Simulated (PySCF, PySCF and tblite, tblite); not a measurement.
**C₅H₆FN₃O: a path driven as rotation about a bond, and NMR exchange**

Aim: the barrier and rate of rotation about a bond in C₅H₆FN₃O (`CC(=O)c1nn(C)nc1F`), and what it does to NMR lines.

Computed with tblite 0.8.0 (tight binding) and PySCF 2.14.0 (DFT, with response routines of our own); each step states its level. Atoms count from 0 throughout.

### 1 The molecule as given

16 atoms, charge 0, multiplicity 1; geometry from: force field or distance geometry start.

Bonds of the start (Å): C0–C1 1.51, C0–H10 1.08, C0–H11 1.10, C0–H12 1.11, C1–C3 1.45, C1–O2 1.24, C3–C8 1.41, C3–N4 1.35, C6–H13 1.09, C6–H14 1.09, C6–H15 1.11, C8–F9 1.33, N4–N5 1.36, N5–C6 1.44, N5–N7 1.34, N7–C8 1.33.

### 2 GFN2-xTB relaxation, start minimum

What the job is given:

```
{"job": {"xc": "GFN2-xTB", "basis": "xTB", "kind": "relax"}, "charge": 0, "multiplicity": 1}
C      2.456300     0.858600     0.740800
C      1.949300    -0.278100    -0.119500
O      2.764200    -1.060400    -0.630800
C      0.516100    -0.422000    -0.290100
N     -0.393500     0.396400     0.283800
N     -1.557700    -0.140400    -0.160300
C     -2.821500     0.458000     0.180200
N     -1.483300    -1.217000    -0.947400
C     -0.164900    -1.410400    -1.022500
F      0.393700    -2.399600    -1.715300
H      3.538100     0.842600     0.777300
H      2.127200     1.811100     0.310700
H      2.059800     0.763500     1.771100
H     -3.088000     1.154400    -0.612500
H     -3.575200    -0.326700     0.272200
H     -2.728300     0.979000     1.150900
```

The run is started by

```console
$ OMP_NUM_THREADS=1 python ens_run.py task.json out
```

The driver reads the study from task.json and runs its stages one after another.

Standard output:

```text
step      E/eV     max force
  0    -851.72639    3.370
  1    -851.89114    2.714
  2    -851.93942    0.812
  3    -851.95343    0.281
  4    -851.95839    0.215
  5    -851.96409    0.274
  6    -851.96678    0.156
  7    -851.96837    0.080
  8    -851.96947    0.084
  9    -851.97044    0.091
 10    -851.97142    0.087
 11    -851.97253    0.083
 12    -851.97372    0.090
 13    -851.97486    0.105
 14    -851.97577    0.080
 15    -851.97648    0.074
 16    -851.97714    0.065
 17    -851.97786    0.077
 18    -851.97861    0.078
 19    -851.97924    0.069
 20    -851.97968    0.070
 21    -851.98004    0.066
 22    -851.98048    0.062
 23    -851.98112    0.085
 24    -851.98191    0.093
 25    -851.98267    0.077
 26    -851.98328    0.065
 27    -851.98378    0.051
 28    -851.98420    0.046
 29    -851.98451    0.035
 30    -851.98468    0.026
 31    -851.98476    0.020
 32    -851.98482    0.018
 33    -851.98485    0.013
 34    -851.98488    0.011
 35    -851.98491    0.015
 36    -851.98494    0.014
 37    -851.98496    0.010
 38    -851.98497    0.008
 39    -851.98498    0.007
 40    -851.98499    0.006
 41    -851.98499    0.006
 42    -851.98500    0.005
 43    -851.98500    0.006
 44    -851.98500    0.006
 45    -851.98501    0.006
 46    -851.98501    0.007
 47    -851.98502    0.006
 48    -851.98502    0.007
 49    -851.98503    0.009
 50    -851.98504    0.008
 51    -851.98505    0.007
 52    -851.98506    0.008
 53    -851.98507    0.008
 54    -851.98507    0.008
 55    -851.98508    0.007
 56    -851.98509    0.008
 57    -851.98510    0.007
 58    -851.98510    0.009
 59    -851.98511    0.008
 60    -851.98512    0.006
 61    -851.98513    0.007
 62    -851.98514    0.012
 63    -851.98515    0.018
 64    -851.98518    0.020
 65    -851.98521    0.018
 66    -851.98524    0.015
 67    -851.98527    0.017
 68    -851.98531    0.022
 69    -851.98536    0.022
 70    -851.98541    0.021
 71    -851.98547    0.023
 72    -851.98556    0.025
 73    -851.98566    0.054
 74    -851.98572    0.059
 75    -851.98517    0.123
 76    -851.98590    0.030
 77    -851.98597    0.021
 78    -851.98591    0.089
 79    -851.98614    0.017
 80    -851.98620    0.018
 81    -851.98622    0.065
 82    -851.98634    0.019
 83    -851.98641    0.019
 84    -851.98667    0.046
 85    -851.98673    0.013
 86    -851.98676    0.009
 87    -851.98679    0.022
 88    -851.98681    0.019
 89    -851.98684    0.011
 90    -851.98686    0.009
 91    -851.98689    0.010
 92    -851.98691    0.011
 93    -851.98694    0.011
 94    -851.98697    0.015
 95    -851.98699    0.020
 96    -851.98701    0.014
 97    -851.98704    0.012
 98    -851.98706    0.012
 99    -851.98708    0.010
100    -851.98710    0.011
101    -851.98712    0.008
102    -851.98713    0.010
103    -851.98714    0.007
104    -851.98715    0.006
105    -851.98716    0.006
106    -851.98717    0.007
107    -851.98718    0.006
108    -851.98718    0.010
109    -851.98719    0.005
110    -851.98719    0.004
111    -851.98720    0.005
112    -851.98721    0.008
113    -851.98722    0.006
114    -851.98722    0.011
115    -851.98723    0.010
116    -851.98724    0.009
117    -851.98724    0.007
118    -851.98725    0.006
119    -851.98726    0.005
120    -851.98726    0.005
121    -851.98727    0.005
122    -851.98727    0.005
123    -851.98728    0.005
124    -851.98728    0.004
125    -851.98729    0.005
126    -851.98729    0.005
127    -851.98729    0.005
128    -851.98730    0.005
129    -851.98731    0.004
130    -851.98731    0.005
131    -851.98731    0.006
132    -851.98732    0.006
133    -851.98733    0.007
134    -851.98733    0.009
135    -851.98734    0.007
136    -851.98734    0.006
137    -851.98735    0.004
138    -851.98735    0.004
139    -851.98735    0.005
140    -851.98735    0.005
141    -851.98736    0.003
142    -851.98736    0.002
```

Hardware: 1 thread of Arm Neoverse N1, shared host.

Relaxing gained 0.261 eV and moved the atoms by 0.22 Å on average (rms).

### 3 Relaxed scan, rotation

What the job is given:

```
{"job": {"xc": "GFN2-xTB", "basis": "xTB", "coordinate": [["t", [4, 3, 1, 0], 0.25], ["t", [4, 3, 1, 2], 0.25], ["t", [8, 3, 1, 0], 0.25], ["t", [8, 3, 1, 2], 0.25]], "kind": "drive"}, "charge": 0, "multiplicity": 1}
C      2.379054     0.831520     0.792786
C      2.009215    -0.308897    -0.113886
O      2.809463    -1.047509    -0.633693
C      0.559305    -0.458029    -0.324814
N     -0.364474     0.327546     0.239089
N     -1.511281    -0.113575    -0.181728
C     -2.755114     0.475203     0.208112
N     -1.451704    -1.145236    -0.994862
C     -0.157123    -1.389920    -1.107201
F      0.305061    -2.367155    -1.852600
H      3.457356     0.871107     0.917177
H      2.016930     1.763393     0.365084
H      1.892877     0.701451     1.756457
H     -3.286464     0.835501    -0.673007
H     -3.374266    -0.267633     0.711381
H     -2.536433     1.301177     0.880295
```

Standard output:

```text
point  coordinate     E/eV
  0    104.200     -851.97673
  1    119.000     -851.95290
  2    134.000     -851.92097
  3    149.000     -851.87578
  4    164.100     -851.83668
  5    179.300     -851.81837
  6    194.500     -851.82612
  7    209.700     -851.85345
  8    224.600     -851.88417
  9    239.500     -851.90758
 10    254.500     -851.92448
 11    269.400     -851.93259
```

The highest point is number 5, 3.7 kcal/mol above the first.

### 4 Nudged elastic band, leg 1

The job, as its differences from that of step 3:

```diff
@@ -1,2 +1,2 @@
-{"job": {"xc": "GFN2-xTB", "basis": "xTB", "coordinate": [["t", [4, 3, 1, 0], 0.25], ["t", [4, 3, 1, 2], 0.25], ["t", [8, 3, 1, 0], 0.25], ["t", [8, 3, 1, 2], 0.25]], "kind": "drive"}, "charge": 0, "multiplicity": 1}
+{"job": {"xc": "GFN2-xTB", "basis": "xTB", "kind": "neb"}, "charge": 0, "multiplicity": 1}
 C      2.379054     0.831520     0.792786
```

Standard output:

```text
image   E - E0 / eV
  0       0.0000
  1       0.0543
  2       0.1456
  3       0.1592
  4       0.0938
  5       0.0584
  6       0.0463
```

Hardware: 1 thread of Arm Neoverse N1, shared host.

The highest point is number 3, 3.7 kcal/mol above the first.

### 5 Saddle search, leg 1

What the job is given:

```
{"job": {"xc": "GFN2-xTB", "basis": "xTB", "kind": "saddle"}, "charge": 0, "multiplicity": 1}
C      2.647768     0.261421     0.796106
C      1.893449     0.365320    -0.500769
O      2.365365     0.739389    -1.539463
C      0.471031    -0.062361    -0.372631
N     -0.577572     0.754417    -0.361030
N     -1.625753    -0.014781    -0.220626
C     -2.958831     0.500997    -0.160872
N     -1.365914    -1.297504    -0.145551
C     -0.048515    -1.361328    -0.233025
F      0.620229    -2.501195    -0.184798
H      3.703298     0.463311     0.637941
H      2.236811     0.991666     1.492503
H      2.515090    -0.728451     1.228055
H     -3.350982     0.662270    -1.166762
H     -3.582062    -0.222953     0.358923
H     -2.943413     1.449783     0.372000
```

Standard output:

```text
step      E/eV     max force
  0    -851.82818   0.0184
  1    -851.82491   0.1037
  2    -851.82756   0.0158
  3    -851.82478   0.0672
  4    -851.82715   0.0257
  5    -851.82689   0.0208
  6    -851.82603   0.0193
  7    -851.82472   0.0395
  8    -851.82318   0.0706
  9    -851.82303   0.0946
 10    -851.82284   0.0494
 11    -851.82235   0.0436
 12    -851.82231   0.0487
 13    -851.82248   0.0162
 14    -851.82251   0.0379
 15    -851.82261   0.0239
 16    -851.82280   0.0258
 17    -851.82289   0.0360
 18    -851.82300   0.0136
 19    -851.82304   0.0385
 20    -851.82306   0.0042
 21    -851.82312   0.0137
 22    -851.82314   0.0258
 23    -851.82316   0.0000
lowest wavenumbers (cm-1): -52.8 43.3 105.9 118.9 125.3 194.4
```

Hardware: 1 thread of Arm Neoverse N1, shared host.

Point group C1; 1 imaginary mode, 53i cm⁻¹, carried by C0, O2, F9. Steps downhill from it reached both ends.

### 6 Shieldings, start: CAM-B3LYP/pcSseg-1 in chloroform

What the job is given:

```
{"job": {"kind": "nmr", "xc": "CAM-B3LYP", "basis": "pcSseg-1", "solvent": "chloroform", "pop": false}, "charge": 0, "multiplicity": 1}
C      2.379054     0.831520     0.792786
C      2.009215    -0.308897    -0.113886
O      2.809463    -1.047509    -0.633693
C      0.559305    -0.458029    -0.324814
N     -0.364474     0.327546     0.239089
N     -1.511281    -0.113575    -0.181728
C     -2.755114     0.475203     0.208112
N     -1.451704    -1.145236    -0.994862
C     -0.157123    -1.389920    -1.107201
F      0.305061    -2.367155    -1.852600
H      3.457356     0.871107     0.917177
H      2.016930     1.763393     0.365084
H      1.892877     0.701451     1.756457
H     -3.286464     0.835501    -0.673007
H     -3.374266    -0.267633     0.711381
H     -2.536433     1.301177     0.880295
```

Standard output:

```text
coarse grid: 14512 points
cycle   1  E = -532.8503726386  dE =  2.349e+00  |g| = 1.060e+00  |ddm| = 3.843e+00
cycle   2  E = -532.6139624048  dE =  2.364e-01  |g| = 1.612e+00  |ddm| = 2.613e+00
cycle   3  E = -533.0705659966  dE = -4.566e-01  |g| = 1.430e-01  |ddm| = 1.781e+00
cycle   4  E = -533.0733894582  dE = -2.823e-03  |g| = 8.951e-02  |ddm| = 1.601e-01
cycle   5  E = -533.0749223260  dE = -1.533e-03  |g| = 2.154e-02  |ddm| = 8.024e-02
cycle   6  E = -533.0750117117  dE = -8.939e-05  |g| = 8.356e-03  |ddm| = 2.013e-02
cycle   7  E = -533.0750305773  dE = -1.887e-05  |g| = 2.906e-03  |ddm| = 1.133e-02
cycle   8  E = -533.0750332171  dE = -2.640e-06  |g| = 1.166e-03  |ddm| = 4.905e-03
final grid: 144064 points
cycle   9  E = -533.1660145683  dE = -3.298e-05  |g| = 5.272e-03  |ddm| = 1.965e-02
cycle  10  E = -533.1660133056  dE =  1.263e-06  |g| = 6.227e-03  |ddm| = 8.424e-03
cycle  11  E = -533.1660199127  dE = -6.607e-06  |g| = 8.453e-04  |ddm| = 4.870e-03
cycle  12  E = -533.1660200342  dE = -1.215e-07  |g| = 2.508e-04  |ddm| = 8.240e-04
cycle  13  E = -533.1660200451  dE = -1.085e-08  |g| = 1.168e-04  |ddm| = 3.283e-04
cycle  14  E = -533.1660200477  dE = -2.624e-09  |g| = 2.166e-05  |ddm| = 9.983e-05
cycle  15  E = -533.1660200479  dE = -1.883e-10  |g| = 1.239e-05  |ddm| = 3.866e-05
converged SCF energy = -533.1660200479

GIAO shielding tensors (ppm)
atom      isotropic    diamagn.    paramagn.     s11        s22        s33       span
  0 C      153.695     251.022     -97.327    135.627    137.135    188.323     52.696
  1 C      -17.489     244.481    -261.969   -114.664    -35.687     97.885    212.550
  2 O     -278.548     397.912    -676.460   -834.332   -368.380    367.067   1201.399
  3 C       46.853     262.215    -215.362      0.705     21.838    118.017    117.311
  4 N     -119.876     330.433    -450.309   -362.457   -135.155    137.982    500.438
  5 N        6.815     335.873    -329.058   -126.108     37.565    108.987    235.095
  6 C      141.581     243.022    -101.441    113.913    123.622    187.209     73.296
  7 N      -73.196     331.014    -404.211   -268.053   -101.155    149.619    417.672
  8 C        9.289     253.090    -243.801    -56.860     28.265     56.461    113.321
  9 F      324.220     471.530    -147.310    224.336    318.651    429.674    205.339
 10 H       29.610      27.199       2.411     25.984     27.986     34.859      8.874
 11 H       28.769      30.272      -1.503     25.167     29.138     32.002      6.834
 12 H       28.709      30.391      -1.682     24.991     29.268     31.868      6.877
 13 H       27.455      27.691      -0.237     23.606     25.724     33.034      9.428
 14 H       27.456      27.689      -0.233     23.593     25.741     33.034      9.441
 15 H       27.441      29.356      -1.915     23.013     27.190     32.120      9.107
```

Run time: 69 s. Hardware: 1 thread of Arm Neoverse N1, shared host; peak memory 1.1 GiB.

Key values: HOMO -9.19 eV, LUMO -0.43 eV; dipole 6.15 D.

(Part 1 of 2 ends here.)
